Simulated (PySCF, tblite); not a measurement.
**3-bromophenol: geometry, infrared bands and NMR shifts**

Wanted: the infrared bands and NMR shifts of 3-bromophenol (`Oc1cccc(Br)c1`), by calculation.

Programs: tblite 0.8.0 and PySCF 2.14.0, with density-fitted response routines of our own. Each step states its level of theory. These are calculated values for one molecule in the gas phase, unless marked as measured. Atoms count from 0, in the outputs and in this text.

## Step 1: The molecule as given

13 atoms, charge 0, multiplicity 1; geometry from: force field or distance geometry start.

Bonds of the start (Å): O0–C1 1.36, C1–C2 1.38, C2–C3 1.37, C3–C4 1.39, C4–C5 1.38, C5–Br6 1.92, C5–C7 1.37, C7–C1 1.41, O0–H8 1.02, C2–H9 1.09, C3–H10 1.09, C4–H11 1.08, C7–H12 1.08.

## Step 2: Relaxing the molecule with GFN2-xTB

What the job is given:

```
{"job": {"kind": "relax", "xc": "GFN2-xTB", "basis": "xTB"}, "charge": 0, "multiplicity": 1}
O     -2.379100    -0.744800    -0.236500
C     -1.103400    -0.289400    -0.151100
C     -0.856600     1.062100    -0.042200
C      0.449400     1.483500     0.039200
C      1.514300     0.596100     0.056100
C      1.247500    -0.754600    -0.050900
Br     2.728600    -1.973700    -0.051100
C     -0.039000    -1.212200    -0.139600
H     -2.777200    -1.238200     0.556900
H     -1.658900     1.801800    -0.036500
H      0.658400     2.549100     0.123300
H      2.519100     0.981200     0.126200
H     -0.307500    -2.260300    -0.211500
```

Started as:

```bash
$ OMP_NUM_THREADS=1 python probes_run.py task.json out
```

The driver reads the jobs from task.json and runs them one after another.

**Question.** This job is followed by: GFN2-xTB harmonic vibrations, gas phase; GIAO PBE0/pcSseg-1 NMR shielding, non-relativistic, gas phase. Predict these results of the whole session: strongest single infrared mode (GFN2-xTB); zero-point energy (GFN2-xTB); 13C shifts against TMS (PBE0/pcSseg-1); 1H shifts against TMS (PBE0/pcSseg-1); 17O shifts against H2O (PBE0/pcSseg-1); 79Br shifts against HBr (PBE0/pcSseg-1); surface potential, least and greatest.

**Answer**, as computed:

| quantity | value |
| --- | --- |
| strongest single infrared mode (GFN2-xTB) | 1145 cm⁻¹, 169 km/mol |
| zero-point energy (GFN2-xTB) | 57.3 kcal/mol |
| 13C shifts against TMS (PBE0/pcSseg-1) | 164.0, 144.9, 136.3, 128.8, 121.7, 118.7 ppm |
| 1H shifts against TMS (PBE0/pcSseg-1) | 7.50, 7.22, 7.04, 6.88, 4.37 ppm |
| 17O shifts against H2O (PBE0/pcSseg-1) | 126.6 ppm |
| 79Br shifts against HBr (PBE0/pcSseg-1) | 634 ppm |
| surface potential, least and greatest | -0.96 V and 2.61 V |

Relaxing lowered the energy by 0.374 eV in 46 steps; the close pair that moved most is O0–H8, from 1.016 to 0.965 Å. No mode is imaginary among the 33: a minimum at this level. The strongest single mode, at 1145 cm⁻¹, moves mainly H8. GFN2-xTB is a fitted tight-binding method: band positions and strengths are rough. Its intensities can rank the bands wrongly. C5 stands next to heavy halogen, whose spin-orbit shielding this run leaves out, so the computed shift lies too far downfield, most of all for carbon beside Br or I. At PBE0/pcSseg-1: The largest span, 1445 ppm, is at Br6, where the paramagnetic term is -1133 ppm. NICS(1)zz of -25 ppm above the planar ring from C1 marks a diatropic (aromatic) ring current. At PBE0/pcSseg-1, counted by nearest atom on the grid, the HOMO lies on C4 22 %; C2 18 %, the LUMO on 4 C atoms about 19 % each. Spin-orbit coupling is left out, which matters for shieldings and couplings at and beside the heavy atoms.

Wall time with 13 atoms in the input: PBE0/pcSseg-1 NMR shielding in PySCF, 72 s, on one thread of Intel Xeon at 2.7 GHz. Time covers all that its run computed. The hosts were shared, so times are rough.
